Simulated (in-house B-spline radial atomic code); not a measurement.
# Rn⁺: a fraction of an electron moved 5p → 6f, part 2 of 2

How does the RPBE energy of Rn⁺ change when part of an electron is moved 5p → 6f?

Calculated with an in-house B-spline radial atomic code; scalar-relativistic (X2C) RPBE, spin-polarised. How does the RPBE energy of Rn⁺ change when part of an electron is moved 5p → 6f? Earlier steps stand in the parts before.

**7. 0.625 electron moved 5p → 6f**

Input settings:

```ini
Z = 86
electrons = 85.0
configuration = [Kr] 4d10 4f14 5s2 5p5.375 5d10 6s2 6p5 6f0.625
hamiltonian = x2c
method = rpbe,pbe
spin_polarised = True
nucleus = fermi
rms_radius = 5.6915
mass_number = 222
atomic_mass = 222.017576017
speed_of_light = 137.035999084
```

Main fields:

```text
{
  "status": "converged",
  "iterations": 13,
  "energy [hartree]": {"total": -23560.0377631, "kinetic": 27950.1668544, "nuclear": -60021.6404531, "coulomb": 8941.66023143, "xc": -430.224395714},
  "orbitals [hartree, bohr; first row names the columns]": [
    ["name", "occ", "eps", "<r>"],
    ["1s up", 1.0, -3608.6021, 0.014143],
    ["1s down", 1.0, -3608.5965, 0.014143],
    ["2s up", 1.0, -657.57823, 0.062303],
    ["2s down", 1.0, -657.57533, 0.062303],
    ["2p up", 3.0, -561.25855, 0.057253],
    ["2p down", 3.0, -561.25371, 0.057253],
    ["3s up", 1.0, -161.86895, 0.16254],
    ["3s down", 1.0, -161.86538, 0.16254],
    ["3p up", 3.0, -134.47202, 0.16491],
    ["3p down", 3.0, -134.4679, 0.16491],
    ["3d up", 5.0, -106.65622, 0.15051],
    ["3d down", 5.0, -106.65223, 0.15051],
    ["4s up", 1.0, -39.150644, 0.3566],
    ["4s down", 1.0, -39.14462, 0.35659],
    ["4p up", 3.0, -30.116375, 0.38035],
    ["4p down", 3.0, -30.110194, 0.38032],
    ["4d up", 5.0, -19.757168, 0.39881],
    ["4d down", 5.0, -19.750117, 0.39873],
    ["4f up", 7.0, -8.6750517, 0.40715],
    ["4f down", 7.0, -8.6666304, 0.40693],
    ["5s up", 1.0, -8.0725098, 0.76785],
    ["5s down", 1.0, -8.0436541, 0.76794],
    ["5p up", 3.0, -5.4031783, 0.86411],
    ["5p down", 2.375, -5.3751356, 0.86451],
    ["5d up", 5.0, -2.3423577, 1.0614],
    ["5d down", 5.0, -2.3173809, 1.0616],
    ["6s up", 1.0, -1.33527, 1.7966],
    ["6s down", 1.0, -1.3070065, 1.7937],
    ["6p up", 3.0, -0.76447008, 2.2306],
    ["6p down", 2.0, -0.73405253, 2.2413],
    ["6f up", 0.625, -0.068094865, 12.283]
  ],
  "sum_r [bohr^k]": {"-1": 729.9446, "1": 55.23521, "2": 175.2544},
  "energy_minus_base [hartree]": 3.23223614
}
```

It took 0.22 s on 1 thread, shared host.

**8. 0.75 electron moved 5p → 6f**

The settings differ from step 7 so:

```diff
@@ -2,3 +2,3 @@
 electrons = 85.0
-configuration = [Kr] 4d10 4f14 5s2 5p5.375 5d10 6s2 6p5 6f0.625
+configuration = [Kr] 4d10 4f14 5s2 5p5.25 5d10 6s2 6p5 6f0.75
 hamiltonian = x2c
```

Main fields:

```text
{
  "status": "converged",
  "iterations": 23,
  "energy [hartree]": {"total": -23559.3710724, "kinetic": 27949.4136345, "nuclear": -60014.4023098, "coulomb": 8935.74286967, "xc": -430.125266801},
  "orbitals [hartree, bohr; first row names the columns]": [
    ["name", "occ", "eps", "<r>"],
    ["1s up", 1.0, -3608.6864, 0.014143],
    ["1s down", 1.0, -3608.6797, 0.014143],
    ["2s up", 1.0, -657.65791, 0.062303],
    ["2s down", 1.0, -657.65449, 0.062303],
    ["2p up", 3.0, -561.33872, 0.057253],
    ["2p down", 3.0, -561.33303, 0.057253],
    ["3s up", 1.0, -161.94652, 0.16254],
    ["3s down", 1.0, -161.9423, 0.16254],
    ["3p up", 3.0, -134.54965, 0.16491],
    ["3p down", 3.0, -134.54479, 0.16491],
    ["3d up", 5.0, -106.73384, 0.15051],
    ["3d down", 5.0, -106.72913, 0.15051],
    ["4s up", 1.0, -39.226931, 0.35659],
    ["4s down", 1.0, -39.219837, 0.35659],
    ["4p up", 3.0, -30.192484, 0.38034],
    ["4p down", 3.0, -30.185212, 0.38031],
    ["4d up", 5.0, -19.83308, 0.39879],
    ["4d down", 5.0, -19.824782, 0.3987],
    ["4f up", 7.0, -8.7507045, 0.40709],
    ["4f down", 7.0, -8.7407737, 0.40683],
    ["5s up", 1.0, -8.1421442, 0.7674],
    ["5s down", 1.0, -8.1077652, 0.7675],
    ["5p up", 3.0, -5.4694345, 0.86321],
    ["5p down", 2.25, -5.4359409, 0.86371],
    ["5d up", 5.0, -2.40164, 1.0584],
    ["5d down", 5.0, -2.3722012, 1.0591],
    ["6s up", 1.0, -1.3743767, 1.7877],
    ["6s down", 1.0, -1.3448387, 1.7855],
    ["6p up", 3.0, -0.79643835, 2.2111],
    ["6p down", 2.0, -0.76514466, 2.2227],
    ["6f up", 0.75, -0.075736456, 11.201]
  ],
  "sum_r [bohr^k]": {"-1": 729.8607, "1": 55.70416, "2": 172.0007},
  "energy_minus_base [hartree]": 3.89892678
}
```

Wall time 0.36 s (1 thread, shared host).

**9. 0.875 electron moved 5p → 6f**

The settings differ from step 8 so:

```diff
@@ -2,3 +2,3 @@
 electrons = 85.0
-configuration = [Kr] 4d10 4f14 5s2 5p5.25 5d10 6s2 6p5 6f0.75
+configuration = [Kr] 4d10 4f14 5s2 5p5.125 5d10 6s2 6p5 6f0.875
 hamiltonian = x2c
```

Main fields:

```text
{
  "status": "converged",
  "iterations": 14,
  "energy [hartree]": {"total": -23558.6973518, "kinetic": 27948.6575943, "nuclear": -60006.6627592, "coulomb": 8929.32631671, "xc": -430.018503613},
  "orbitals [hartree, bohr; first row names the columns]": [
    ["name", "occ", "eps", "<r>"],
    ["1s up", 1.0, -3608.7765, 0.014143],
    ["1s down", 1.0, -3608.7689, 0.014143],
    ["2s up", 1.0, -657.7436, 0.062303],
    ["2s down", 1.0, -657.73967, 0.062303],
    ["2p up", 3.0, -561.42489, 0.057253],
    ["2p down", 3.0, -561.41835, 0.057253],
    ["3s up", 1.0, -162.03022, 0.16254],
    ["3s down", 1.0, -162.02537, 0.16254],
    ["3p up", 3.0, -134.63341, 0.16491],
    ["3p down", 3.0, -134.62783, 0.16491],
    ["3d up", 5.0, -106.81758, 0.15051],
    ["3d down", 5.0, -106.81217, 0.15051],
    ["4s up", 1.0, -39.309344, 0.35659],
    ["4s down", 1.0, -39.301185, 0.35658],
    ["4p up", 3.0, -30.274717, 0.38033],
    ["4p down", 3.0, -30.266356, 0.38029],
    ["4d up", 5.0, -19.915118, 0.39878],
    ["4d down", 5.0, -19.905573, 0.39867],
    ["4f up", 7.0, -8.8324936, 0.40703],
    ["4f down", 7.0, -8.8210588, 0.40673],
    ["5s up", 1.0, -8.2178943, 0.76695],
    ["5s down", 1.0, -8.1780028, 0.76705],
    ["5p up", 3.0, -5.5417629, 0.8623],
    ["5p down", 2.125, -5.5028703, 0.86291],
    ["5d up", 5.0, -2.4668839, 1.0554],
    ["5d down", 5.0, -2.4331199, 1.0565],
    ["6s up", 1.0, -1.4184422, 1.7781],
    ["6s down", 1.0, -1.3881069, 1.7767],
    ["6p up", 3.0, -0.83259274, 2.1902],
    ["6p down", 2.0, -0.80097628, 2.2022],
    ["6f up", 0.875, -0.083638759, 10.431]
  ],
  "sum_r [bohr^k]": {"-1": 729.771, "1": 56.16592, "2": 168.8763},
  "energy_minus_base [hartree]": 4.57264745
}
```

Run time: 0.23 s. Hardware: 1 thread, shared host.

**10. 1 electron moved 5p → 6f**

The settings differ from step 9 so:

```diff
@@ -2,3 +2,3 @@
 electrons = 85.0
-configuration = [Kr] 4d10 4f14 5s2 5p5.125 5d10 6s2 6p5 6f0.875
+configuration = [Kr] 4d10 4f14 5s2 5p5 5d10 6s2 6p5 6f1
 hamiltonian = x2c
```

Main fields:

```text
{
  "status": "converged",
  "iterations": 12,
  "energy [hartree]": {"total": -23558.0161506, "kinetic": 27947.8963247, "nuclear": -59998.9530518, "coulomb": 8922.95133808, "xc": -429.91076156},
  "orbitals [hartree, bohr; first row names the columns]": [
    ["name", "occ", "eps", "<r>"],
    ["1s up", 1.0, -3608.8663, 0.014143],
    ["1s down", 1.0, -3608.8577, 0.014143],
    ["2s up", 1.0, -657.82899, 0.062303],
    ["2s down", 1.0, -657.82452, 0.062303],
    ["2p up", 3.0, -561.51075, 0.057253],
    ["2p down", 3.0, -561.50334, 0.057253],
    ["3s up", 1.0, -162.11363, 0.16254],
    ["3s down", 1.0, -162.10815, 0.16254],
    ["3p up", 3.0, -134.71688, 0.16491],
    ["3p down", 3.0, -134.71059, 0.16491],
    ["3d up", 5.0, -106.90103, 0.15051],
    ["3d down", 5.0, -106.89492, 0.15051],
    ["4s up", 1.0, -39.39144, 0.35658],
    ["4s down", 1.0, -39.382218, 0.35658],
    ["4p up", 3.0, -30.35663, 0.38032],
    ["4p down", 3.0, -30.347179, 0.38028],
    ["4d up", 5.0, -19.996834, 0.39876],
    ["4d down", 5.0, -19.986039, 0.39863],
    ["4f up", 7.0, -8.9139617, 0.40697],
    ["4f down", 7.0, -8.9010214, 0.40663],
    ["5s up", 1.0, -8.2932484, 0.76649],
    ["5s down", 1.0, -8.2478222, 0.76661],
    ["5p up", 3.0, -5.6136629, 0.86138],
    ["5p down", 2.0, -5.5693634, 0.86211],
    ["5d up", 5.0, -2.5316449, 1.0523],
    ["5d down", 5.0, -2.493577, 1.054],
    ["6s up", 1.0, -1.4615671, 1.7685],
    ["6s down", 1.0, -1.430548, 1.7677],
    ["6p up", 3.0, -0.86766436, 2.1695],
    ["6p down", 2.0, -0.83578664, 2.1822],
    ["6f up", 1.0, -0.090059826, 9.8011]
  ],
  "sum_r [bohr^k]": {"-1": 729.6816, "1": 56.57628, "2": 166.8633},
  "energy_minus_base [hartree]": 5.25384862
}
```

Wall time 0.2 s (1 thread, shared host).

**11. Results**

What follows sums up all 2 parts.

| fraction | energy change (eV) | less the straight line (eV) | level 5p down (eV) | level 6f up (eV) | sum of <r²> (bohr²) |
| --- | --- | --- | --- | --- | --- |
| 0 | 0.0000 | 0.0000 | -137.67 | empty | 64.773 |
| 0.125 | 17.2029 | -0.6677 | -139.54 | -1.141 | 119.61 |
| 0.25 | 34.6033 | -1.1378 | -141.34 | -1.337 | 149.02 |
| 0.375 | 52.2022 | -1.4095 | -143.07 | -1.507 | 167.30 |
| 0.5 | 69.9891 | -1.4931 | -144.69 | -1.673 | 174.70 |
| 0.625 | 87.9536 | -1.3992 | -146.26 | -1.853 | 175.25 |
| 0.75 | 106.0952 | -1.1282 | -147.92 | -2.061 | 172.00 |
| 0.875 | 124.4281 | -0.6659 | -149.74 | -2.276 | 168.88 |
| 1 | 142.9645 | 0.0000 | -151.55 | -2.451 | 166.86 |

What this shows: From fraction 0 to 1 the energy changes by 142.965 eV. It sags under the straight line by up to 1.49 eV (at 0.5). Slater's transition state, the slope from the orbital energies at fraction 0.5 (Janak's theorem), gives 143.020 eV for the whole step.
